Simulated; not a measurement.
# Nd2AlAs3: one candidate of a structure search, part 3 of 3

Where does this trial cell of Nd2AlAs3 go when cell and atoms are let free?

DFT PBE, scalar-relativistic, plane waves, PAW; 4f electrons in the core of a trivalent norm-conserving potential.

### 4 Another rough relaxation

The end of the coarse run is made exact in the group found at a tolerance of 0.06 Å and reduced to its primitive cell.

File input.yaml:

```yaml
crystal:
  lattice:
    - [5.4825521252, 0.0, 0.0]
    - [-2.7412760626, 4.748029418, 0.0]
    - [0.0, 0.0, 5.8775828183]
  atoms:
    - { symbol: Nd, position: [0.6666666667, 0.3333333333, 0.5] }
    - { symbol: Nd, position: [0.3333333333, 0.6666666667, 0.5] }
    - { symbol: Al, position: [0.0, 0.0, 0.5] }
    - { symbol: As, position: [0.3333333333, 0.6666666667, 0.0] }
    - { symbol: As, position: [0.0, 0.0, 0.0] }
    - { symbol: As, position: [0.6666666667, 0.3333333333, 0.0] }
basis:
  ecutwfc: 660
kpoints:
  mp_grid: { grid: [6, 6, 4] }
hamiltonian:
  xc: pbe
  pseudopotentials:
    kind: paw
    paw: { Nd: "pseudopotentials/pbe/nc/lanthanide_3plus/Nd.nc.paw" }
scf:
  occupations: { method: gaussian, width: 0.1 }
  lower_state_search: "off"
output:
  forces: true
  stress: true
  eigenvalues: true
relax:
  adjacent_minimum: "off"
  f_tol: 0.04
  max_steps: 70
  cell: { stress_tol: 0.4 }
```

Run with:

```sh
$ dft run input.yaml --threads 1 --pin off --max-ram 2560MiB --backend cpu --events-out ev --progress --plain --runs-dir out
```

Log, shortened:

```text
[...]
relax step   4: F+E_penalty+E_count = -17185.27929234 eV  Δ(F+E_penalty+E_count) = -1.906e-6 eV  max|allowed force component| = 2.466e-17 eV/Å  Δτ_max = 0.0000 Å  P = -0.028 GPa  Ω = 153.135 Å³  stress off target by 4.52e-2 GPa  SCF on the basis re-selected at this cell (its energy is not [...]
SCF converged after 4 iterations
Free energy (F): -17185.279292 eV
[...]
E sigma→0 (E₀):  -17185.269006 eV
[...]
  atoms:
    - { symbol: Nd, position: [0.6666666666666666, 0.3333333333333333, 0.49999999999999994] }
    - { symbol: Nd, position: [0.3333333333333333, 0.6666666666666666, 0.49999999999999994] }
    - { symbol: Al, position: [-1.3340342133434824e-35, -4.619643269535538e-35, 0.49999999999999994] }
    - { symbol: As, position: [0.3333333333333333, 0.6666666666666666, 0.0] }
    - { symbol: As, position: [-6.579888568260865e-36, -3.267552556500746e-35, 0.0] }
    - { symbol: As, position: [0.6666666666666666, 0.3333333333333333, 0.0] }
```

It took 1.9 min on 1 thread of Intel Xeon at 2.50GHz (Skylake/Cascade Lake), shared host; peak memory 0.6 GiB.

### 5 Final relaxation

The end of the coarse run is made exact in the group found at a tolerance of 0.06 Å and reduced to its primitive cell.

Changes to input.yaml since step 4:

```diff
@@ -2,5 +2,5 @@
   lattice:
-    - [5.4825521252, 0.0, 0.0]
-    - [-2.7412760626, 4.748029418, 0.0]
-    - [0.0, 0.0, 5.8775828183]
+    - [5.5015513065, 0.0, 0.0]
+    - [-2.7507756533, 4.7644831917, 0.0]
+    - [0.0, 0.0, 5.8421553469]
   atoms:
@@ -15,3 +15,3 @@
 kpoints:
-  mp_grid: { grid: [6, 6, 4] }
+  mp_grid: { grid: [12, 12, 6] }
 hamiltonian:
@@ -23,3 +23,2 @@
   occupations: { method: gaussian, width: 0.1 }
-  lower_state_search: "off"
 output:
@@ -28,6 +27,10 @@
   eigenvalues: true
+  write_density: true
+  write_potential: true
+  elf: true
+  volumetric_format: npy
 relax:
   adjacent_minimum: "off"
-  f_tol: 0.04
-  max_steps: 70
-  cell: { stress_tol: 0.4 }
+  f_tol: 0.01
+  max_steps: 80
+  cell: { stress_tol: 0.05 }
```

Run with:

```sh
$ dft run input.yaml --threads 1 --pin off --max-ram 2560MiB --backend cpu --events-out ev --progress --plain --runs-dir out
```

Log:

```text
Warning: RAYON_NUM_THREADS=1 ignored (pool sized by the plan → 1); use --threads N
Nd: read from a norm-conserving record beside PAW files; such a site has no one-centre terms, and under a hybrid no exact exchange with its core (scaled_semilocal), whatever hamiltonian.pseudopotentials.frozen_core_exchange says
[... 10 set-up lines as earlier in the session ...]
Crystal: 6 atoms, lattice volume = 153.135 Å³
Basis set: ecut = 660 eV, 5917 PW (Γ), exchange–correlation on 96×96×100 points (8 copies of the dense FFT grid, shifted against one another)
Bands: 42, of which v1, the nominal top of the filled ones, is band 35 counted from 1 (34 counted from 0)
[... 1 set-up line as earlier in the session ...]
Space group: P6/mmm (ITA 191), of the structure as read, at distance tolerance 5.4e-5 Å
k-points: 76 of 864
[... 6 set-up lines as earlier in the session ...]
Initial density: superposition of atomic densities (chi_scale 0.1, normalization cell, long waves kept (reshape's long-wave potential 0.03 eV rms))
[... 2 set-up lines as earlier in the session ...]
SCF iter   1: F=—  HF=-17200.501076 eV  |F-HF|=—  |Δ(HF+E_count)|=         —  Δρ=1.09e-1  dr2=1.12e2  ethr=3.10e-3  ⟨swp⟩=6.2  Hψ=11853  notcnv=0
preconditioner: auto → Kerker (q_TF=auto, 2.395 Å⁻¹)  [metal: Δε(μ)=0.017 eV  Ē_g=5.032 eV  σ=0.100 eV  W_gap=0.09  n_scr=28 (ndim 8)  ℏωp=14.7 eV  f_vac=0.000  D(μ)=4.71/eV (n_scr^D=28)]
SCF iter   2: F=—  HF=-17187.769007 eV  |F-HF|=—  |Δ(HF+E_count)|=    1.27e1  Δρ=3.93e-2  dr2=1.41e1  ethr=3.10e-3  ⟨swp⟩=4.2  Hψ=7545  notcnv=0  defer=101
SCF iter   3: F=—  HF=-17185.458765 eV  |F-HF|=—  |Δ(HF+E_count)|=    2.31e0  Δρ=1.50e-2  dr2=1.12e0  ethr=3.10e-3  ⟨swp⟩=3.7  Hψ=7242  notcnv=0  defer=88
SCF iter   4: F=—  HF=-17185.255121 eV  |F-HF|=—  |Δ(HF+E_count)|=   2.04e-1  Δρ=6.27e-3  dr2=1.05e-1  ethr=1.60e-3  ⟨swp⟩=2.9  Hψ=4357  notcnv=0  defer=93
SCF iter   5: F=—  HF=-17185.235255 eV  |F-HF|=—  |Δ(HF+E_count)|=   1.99e-2  Δρ=1.78e-3  dr2=7.48e-3  ethr=1.50e-4  ⟨swp⟩=2.7  Hψ=5339  notcnv=0  defer=95
SCF iter   6: F=—  HF=-17185.234323 eV  |F-HF|=—  |Δ(HF+E_count)|=   9.32e-4  Δρ=5.91e-4  dr2=7.30e-4  ethr=1.07e-5  ⟨swp⟩=2.0  Hψ=5237  notcnv=0  defer=95
SCF iter   7: F=—  HF=-17185.234342 eV  |F-HF|=—  |Δ(HF+E_count)|=   1.87e-5  Δρ=1.85e-4  dr2=1.36e-4  ethr=1.04e-6  ⟨swp⟩=2.0  Hψ=5615  notcnv=0  defer=95
SCF iter   8: F=—  HF=-17185.234276 eV  |F-HF|=—  |Δ(HF+E_count)|=   6.59e-5  Δρ=8.11e-5  dr2=2.14e-5  ethr=1.95e-7  ⟨swp⟩=2.0  Hψ=5572  notcnv=0  defer=95
SCF iter   9: F=—  HF=-17185.234169 eV  |F-HF|=—  |Δ(HF+E_count)|=   1.07e-4  Δρ=1.90e-5  dr2=6.15e-7  ethr=3.06e-8  ⟨swp⟩=2.4  Hψ=4904  notcnv=0  defer=95
SCF iter  10: F=-17185.234169 eV  HF=-17185.234169 eV  |F-HF|=1.34e-8  |Δ(HF+E_count)|=   5.16e-8  Δρ=5.80e-6  dr2=5.73e-8  ethr=1.43e-10  ⟨swp⟩=17.0  Hψ=27441  notcnv=0
SCF 1 converged in 10 iterations: F = -17185.234169 eV  dr2 = 5.73e-8
relax step   1: F+E_penalty+E_count = -17185.23416868 eV  Δ(F+E_penalty+E_count) = +0.000e0 eV  max|allowed force component| = 1.481e-16 eV/Å  Δτ_max = 0.0000 Å  P = +0.099 GPa  Ω = 153.135 Å³  (10 SCF iters, dr2 threshold 1.00e-7 eV, accepted)
Crystal: 6 atoms, lattice volume = 153.461 Å³
Basis set: ecut = 660 eV, 5929 PW (Γ), exchange–correlation on 96×96×100 points (8 copies of the dense FFT grid, shifted against one another)
[... 2 set-up lines as earlier in the session ...]
iter 1 solved again at ethr=4.90e-6 eV; its pass at ethr=3.10e-3 eV (dr2=3.43e-3 eV) is discarded
SCF iter   1: F=—  HF=-17185.237309 eV  |F-HF|=—  |Δ(HF+E_count)|=         —  Δρ=9.35e-4  dr2=3.42e-3  ethr=4.90e-6  ⟨swp⟩=2.1  Hψ=16011  notcnv=0
preconditioner: auto → Kerker (q_TF=auto, 2.394 Å⁻¹)  [metal: Δε(μ)=0.009 eV  Ē_g=5.687 eV  σ=0.100 eV  W_gap=0.05  n_scr=28 (ndim 8)  ℏωp=14.7 eV  f_vac=0.000  D(μ)=3.54/eV (n_scr^D=20)]
SCF iter   2: F=—  HF=-17185.236724 eV  |F-HF|=—  |Δ(HF+E_count)|=   5.85e-4  Δρ=5.64e-4  dr2=1.15e-3  ethr=4.88e-6  ⟨swp⟩=1.1  Hψ=3202  notcnv=0
SCF iter   3: F=—  HF=-17185.236414 eV  |F-HF|=—  |Δ(HF+E_count)|=   3.10e-4  Δρ=1.32e-4  dr2=5.14e-5  ethr=1.65e-6  ⟨swp⟩=3.0  Hψ=6020  notcnv=0
SCF iter   4: F=—  HF=-17185.236283 eV  |F-HF|=—  |Δ(HF+E_count)|=   1.31e-4  Δρ=6.58e-5  dr2=8.41e-6  ethr=7.34e-8  ⟨swp⟩=2.0  Hψ=5695  notcnv=0
SCF iter   5: F=-17185.236283 eV  HF=-17185.236282 eV  |F-HF|=9.32e-8  |Δ(HF+E_count)|=   7.63e-7  Δρ=1.81e-5  dr2=5.42e-7  ethr=8.57e-10  ⟨swp⟩=9.3  Hψ=26908  notcnv=0
SCF 2 converged in 5 iterations: F = -17185.236283 eV  dr2 = 5.42e-7
relax step   2: F+E_penalty+E_count = -17185.23628254 eV  Δ(F+E_penalty+E_count) = -2.114e-3 eV  max|allowed force component| = 2.560e-16 eV/Å  Δτ_max = 0.0000 Å  P = -0.217 GPa  Ω = 153.461 Å³  energy of the carried Pulay correction = -4.546e-6 eV  (5 SCF iters, dr2 threshold 6.00e-7 eV, accepted)
Crystal: 6 atoms, lattice volume = 152.911 Å³
Basis set: ecut = 660 eV, 5905 PW (Γ), exchange–correlation on 96×96×100 points (8 copies of the dense FFT grid, shifted against one another)
iter 1 solved again at ethr=2.09e-6 eV; its pass at ethr=3.10e-3 eV (dr2=1.46e-3 eV) is discarded
SCF iter   1: F=—  HF=-17185.237521 eV  |F-HF|=—  |Δ(HF+E_count)|=         —  Δρ=4.54e-4  dr2=1.58e-3  ethr=2.09e-6  ⟨swp⟩=2.1  Hψ=14814  notcnv=0
preconditioner: auto → Kerker (q_TF=auto, 2.395 Å⁻¹)  [metal: Δε(μ)=0.029 eV  Ē_g=5.698 eV  σ=0.100 eV  W_gap=0.16  n_scr=28 (ndim 8)  ℏωp=14.7 eV  f_vac=0.000  D(μ)=3.60/eV (n_scr^D=20)]
SCF iter   2: F=—  HF=-17185.237314 eV  |F-HF|=—  |Δ(HF+E_count)|=   2.07e-4  Δρ=2.17e-4  dr2=3.34e-4  ethr=2.09e-6  ⟨swp⟩=1.3  Hψ=3231  notcnv=0
SCF iter   3: F=—  HF=-17185.237148 eV  |F-HF|=—  |Δ(HF+E_count)|=   1.67e-4  Δρ=6.82e-5  dr2=1.61e-5  ethr=4.77e-7  ⟨swp⟩=2.0  Hψ=5325  notcnv=0
SCF iter   4: F=—  HF=-17185.237143 eV  |F-HF|=—  |Δ(HF+E_count)|=   4.95e-6  Δρ=3.68e-5  dr2=2.56e-6  ethr=2.30e-8  ⟨swp⟩=2.0  Hψ=5674  notcnv=0
SCF iter   5: F=-17185.237142 eV  HF=-17185.237142 eV  |F-HF|=1.12e-8  |Δ(HF+E_count)|=   3.07e-7  Δρ=7.67e-6  dr2=8.50e-8  ethr=8.57e-10  ⟨swp⟩=11.6  Hψ=25818  notcnv=0
SCF 3 converged in 5 iterations: F = -17185.237142 eV  dr2 = 8.50e-8
relax step   3: F+E_penalty+E_count = -17185.23714247 eV  Δ(F+E_penalty+E_count) = -8.599e-4 eV  max|allowed force component| = 2.778e-17 eV/Å  Δτ_max = 0.0000 Å  P = +0.024 GPa  Ω = 152.911 Å³  energy of the carried Pulay correction = +3.311e-6 eV  (5 SCF iters, dr2 threshold 6.00e-7 eV, accepted)
Initial wavefunctions: pseudopotential atomic-orbital guess (no wavefunctions were taken with the density)
iter 1 solved again at ethr=9.28e-8 eV; its pass at ethr=3.10e-3 eV (dr2=6.50e-5 eV) is discarded
SCF iter   1: F=—  HF=-17185.237242 eV  |F-HF|=—  |Δ(HF+E_count)|=         —  Δρ=8.40e-6  dr2=7.99e-8  ethr=9.28e-8  ⟨swp⟩=3.8  Hψ=21386  notcnv=0
preconditioner: auto → Kerker (q_TF=auto, 2.395 Å⁻¹)  [metal: Δε(μ)=0.026 eV  Ē_g=5.702 eV  σ=0.100 eV  W_gap=0.14  n_scr=28 (ndim 8)  ℏωp=14.7 eV  f_vac=0.000  D(μ)=3.55/eV (n_scr^D=20)]
SCF iter   2: F=—  HF=-17185.237139 eV  |F-HF|=—  |Δ(HF+E_count)|=   1.03e-4  Δρ=5.24e-6  dr2=3.83e-8  ethr=1.14e-10  ⟨swp⟩=3.0  Hψ=6748  notcnv=0
SCF iter   3: F=—  HF=-17185.237139 eV  |F-HF|=—  |Δ(HF+E_count)|=   5.85e-8  Δρ=1.61e-6  dr2=5.59e-9  ethr=5.46e-11  ⟨swp⟩=2.7  Hψ=5440  notcnv=0
SCF iter   4: F=—  HF=-17185.237139 eV  |F-HF|=—  |Δ(HF+E_count)|=  1.09e-10  Δρ=4.53e-7  dr2=4.48e-10  ethr=7.99e-12  ⟨swp⟩=2.0  Hψ=5691  notcnv=0
SCF iter   5: F=-17185.237139 eV  HF=-17185.237139 eV  |F-HF|=2.55e-11  |Δ(HF+E_count)|=  4.58e-10  Δρ=1.29e-7  dr2=3.20e-11  ethr=1.00e-12  ⟨swp⟩=5.2  Hψ=18835  notcnv=0
SCF 4 converged in 5 iterations: F = -17185.237139 eV  dr2 = 3.20e-11
relax step   4: F+E_penalty+E_count = -17185.23713856 eV  Δ(F+E_penalty+E_count) = +3.910e-6 eV  max|allowed force component| = 7.401e-17 eV/Å  Δτ_max = 0.0000 Å  P = +0.025 GPa  Ω = 152.911 Å³  stress off target by 3.18e-2 GPa  SCF on the basis re-selected at this cell (its energy is not comparable with the rows above)  (5 SCF iters)
basis re-selected at this cell: Δ(F+E_penalty+E_count) = +3.910e-6 eV, ΔP = +0.000 GPa vs the last step (what re-selecting the basis moved, of the pressure what is left beyond the Pulay correction that the steps carried, after the strain that the cell walked since its last selection, with what the two solves' SCF thresholds leave and, on support functions, any second-order correction that the steps lacked; it is no measure of the basis error at this ecutwfc). This SCF's stress stands 3.18e-2 GPa from its target on what of the cell is left free (relax.cell.stress_tol is 5.00e-2 GPa) and its largest allowed force component is 7.40e-17 eV/Å (relax.f_tol is 1.00e-2 eV/Å): within both
SCF converged after 5 iterations
Free energy (F): -17185.237139 eV
Harris-Foulkes:  -17185.237139 eV  (|F-HF|=2.55e-11)
Internal energy: -17185.219365 eV  (E = F + TS)
E sigma→0 (E₀):  -17185.228252 eV
Entropy (-TS):   -0.017773 eV (-2.962 meV/atom)
Fermi energy:    9.893415 eV
--- Per-component energies (eV) ---
  E_band       = -862.379895
  E_kinetic    = 810.057434
  E_local      = -6846.049562  (includes V_loc(G=0)·N_el)
  E_nonlocal   = -1897.438343
  E_hartree    = 3499.483985
  E_xc         = -784.957365
  E_vxc        = -624.366676  (∫ρ·V_xc dr)
  E_paw        = -5970.276130  (= ΣΔE_a)
  E_vpaw       = 696.449676  (= ΣTr[D̂ρ^β])
  E_aug_tail   = -0.000014  (compensation charges beyond the density's cutoff)
  E_ewald      = -5996.039370
  E_smearing   = -0.017773  (= −TS)
  E_closure    = 0.000000  (closes the sum)
  Σ components = -17185.237139   (vs F -17185.237139, Δ=0.00e0)
--- Forces (eV/Å), atoms counted from 1 ---
  atom   1  Nd     0.00000000     0.00000000     0.00000000
  atom   2  Nd    -0.00000000     0.00000000     0.00000000
  atom   3  Al     0.00000000     0.00000000     0.00000000
  atom   4  As     0.00000000     0.00000000     0.00000000
  atom   5  As     0.00000000    -0.00000000     0.00000000
  atom   6  As    -0.00000000     0.00000000     0.00000000
  max |Σ_I F_I| component: 3.73e-17 eV/Å
--- Stress (GPa, compression-positive) ---
        0.031804       0.000000       0.000000
        0.000000       0.031804       0.000000
        0.000000       0.000000       0.010020
  P = ⅓ Tr σ = 0.0245 GPa (0.245 kbar)
--- Band table (eV; the first three rows and the last of 76) ---
  k-point 0: bands = ["-28.1619", "-27.8436", "-26.2186", "-26.2186", "-26.1520", "-26.1520", "-26.1335", "-25.7510", "-25.7510", "-25.7445", "-25.7445", "-25.5856", "-25.5856", "-25.5820", "-25.5820", "-25.5404", "-25.5325", "-9.8413", "-9.8413", "-9.3583", "-8.9929", "-8.6812", "-8.6812", "-2.3505", "0.7009", "0.8078", "5.2373", "6.3985", "6.8493", "6.8493", "7.1510", "7.1510", "9.3836", "9.5310", "9.5310", "10.2282", "10.2282", "10.3258", "12.0751", "12.0751", "12.1113", "12.1113"]
  k-point 1: bands = ["-28.1615", "-27.8432", "-26.2186", "-26.2186", "-26.1520", "-26.1520", "-26.1335", "-25.7510", "-25.7510", "-25.7445", "-25.7445", "-25.5856", "-25.5856", "-25.5820", "-25.5820", "-25.5410", "-25.5332", "-9.8409", "-9.8409", "-9.3691", "-8.9982", "-8.6810", "-8.6810", "-2.2762", "0.7469", "0.9013", "4.7337", "6.8348", "6.8757", "6.8757", "7.0259", "7.0259", "9.0226", "9.3201", "9.3201", "9.6275", "10.5674", "10.5674", "12.1094", "12.1094", "12.4174", "12.4174"]
  k-point 2: bands = ["-28.1608", "-27.8423", "-26.2186", "-26.2186", "-26.1520", "-26.1520", "-26.1335", "-25.7510", "-25.7510", "-25.7445", "-25.7445", "-25.5856", "-25.5856", "-25.5820", "-25.5820", "-25.5421", "-25.5344", "-9.8403", "-9.8403", "-9.3903", "-9.0088", "-8.6805", "-8.6805", "-2.1218", "0.8482", "1.1024", "4.1357", "6.8086", "6.8171", "6.8171", "6.9342", "6.9342", "8.6202", "8.9806", "8.9806", "9.3257", "11.3269", "11.3269", "12.0910", "12.0910", "12.3156", "12.9421"]
  k-point 75: bands = ["-28.0040", "-28.0040", "-26.2186", "-26.2186", "-26.1520", "-26.1520", "-26.1335", "-25.7549", "-25.7477", "-25.7477", "-25.7405", "-25.5859", "-25.5838", "-25.5838", "-25.5816", "-25.5388", "-25.5388", "-10.0215", "-9.2696", "-9.2696", "-9.2087", "-9.2087", "-8.4610", "-0.7133", "-0.2531", "-0.2531", "4.6763", "6.9185", "6.9185", "7.0303", "7.2630", "7.2630", "9.4578", "9.5206", "9.5206", "10.5015", "10.5978", "10.5978", "11.6063", "11.6063", "11.7470", "12.0681"]
--- Relaxed structure (3 steps of the walk, 3 accepted, 1 SCFs on fresh bases) ---
  F+E_penalty+E_count = -17185.23713856 eV   max|allowed force component| = 7.401e-17 eV/Å   (the final SCF, on the basis selected at the relaxed cell)
  cell:  # Å, volume = 152.9111 Å³
    - [5.4838410026291395, 2.8774602169930197e-11, 0.0]
    - [-2.7419205013394894, 4.749145618577174, 0.0]
    - [0.0, 0.0, 5.871358127343785]
  atoms:
    - { symbol: Nd, position: [0.6666666666666665, 0.3333333333333333, 0.5] }
    - { symbol: Nd, position: [0.33333333333333326, 0.6666666666666666, 0.5] }
    - { symbol: Al, position: [2.585436070112882e-35, 3.087840645121534e-36, 0.5] }
    - { symbol: As, position: [0.33333333333333326, 0.6666666666666666, 0.0] }
    - { symbol: As, position: [7.508705270814708e-36, 1.403563929626404e-36, 0.0] }
    - { symbol: As, position: [0.6666666666666665, 0.3333333333333333, 0.0] }
```

It took 7.7 min on 1 thread of Intel Xeon at 2.50GHz (Skylake/Cascade Lake), shared host; peak memory 0.94 GiB.

The steps of the relaxation:

| step | energy from step 1 (eV/cell) | largest force component (eV/Å) | pressure (GPa) | volume (Å³) |
| --- | --- | --- | --- | --- |
| 1 | 0.0000 | 0.0000 | 0.10 | 153.13 |
| 2 | -0.0021 | 0.0000 | -0.22 | 153.46 |
| 3 | -0.0030 | 0.0000 | 0.02 | 152.91 |
| 4 | -0.0030 | 0.0000 | 0.02 | 152.91 |

Step 1 is the start. Step 4 repeats the geometry before it on a plane-wave basis chosen anew for that cell, so its energy need not be comparable with the rows above.

|  | before | after | change |
| --- | --- | --- | --- |
| a (Å) | 5.502 | 5.484 | -0.3 % |
| b (Å) | 5.502 | 5.484 | -0.3 % |
| c (Å) | 5.842 | 5.871 | +0.5 % |
| volume (Å³/atom) | 25.52 | 25.49 | -0.1 % |
| shortest distance (Å) | 2.921 | 2.936 | +0.5 % |
| space group (0.01 Å) | P6/mmm | P6/mmm | same |

The run keeps the 24 symmetry operations of the start, so it could not have lowered the symmetry.

Density in a lattice plane of the grid's cell (edges 5.48 and 5.48 Å, at 0.500 of the third edge), which holds Nd and Al.

Ten even steps from '0' (0.07 e/Å³) to '9' (2.11 e/Å³):
```
000000000000000000000000
000000001122110000000000
000000123565421000000000
000001368999631000000000
000013798689731000000000
000137952269621000000000
000269721488410000000000
001379745885100000111000
001379999742000112332110
001356765310001356765310
001123321100024799997310
000011100000158854797310
000000000001488412796200
000000000012696225973100
000000000013798689731000
000000000013699986310000
000000000012456532100000
000000000001122110000000
000000000000000000000000
000000000000000000000000
```
Columns run along the first of these edges and rows up along the second, over one cell in 24 and 20 even steps from the bottom left corner. Atoms in the plane (fractional): Nd at (0.67, 0.33), Nd at (0.33, 0.67), Al at (0.00, 0.00).

ELF in the same plane.

Ten even steps from '0' (0.03) to '9' (0.86):
```
203899743222222357997202
158986433566543357997300
799863357999863357998756
998534699999974357999999
975347996569974357999999
643479830059963356777777
323699500279842234443444
114899523799521223333322
114899889985211346666431
014799999741014799999741
113466664311258998899841
122333332212599732599841
344434443224897200599632
677777765336995003897434
999999975347996569974357
999999975347999999643589
765789975336899975336899
100379975334566533468985
220279975322222234799830
440489974211011247998404
```
Columns run along the first of these edges and rows up along the second, over one cell in 24 and 20 even steps from the bottom left corner. Atoms in the plane (fractional): Nd at (0.67, 0.33), Nd at (0.33, 0.67), Al at (0.00, 0.00).

Both are smooth fields of the valence electrons: close to the nuclei they are not physical.

The highest ELF values outside the cores: 0.84 on the Al–Nd line, 1.1 Å from Al; 0.81 on the As–Nd line, 1.0 Å from As; 0.72 on the As–Al line, 1.0 Å from As.

### 6 Results

The summary covers parts 1 to 3. Changes of volume or cell count from the first structure of part 1.

| quantity | value |
| --- | --- |
| symmetry at the end (tolerance 0.05 Å) | space group P6/mmm (No. 191) |
| conventional cell | a = 5.484 Å, b = 5.484 Å, c = 5.871 Å, α = 90.00°, β = 90.00°, γ = 120.00° |
| volume | 25.49 Å³/atom |
| energy over the elements | +0.11 eV/atom |
| gap on the mesh | none (metal) |

In words: The space group P6/mmm (No. 191) is kept, and the volume per atom grows by 11.3 % from the first guess. With a positive formation energy it can't be a ground state. No finished test with a distortion of lower symmetry is shown, so the end may be a saddle point. Spin-orbit coupling is left out for Nd. The lanthanide's 4f electrons sit in the core of its potential, so it is trivalent by construction and shows no f bands or moments.

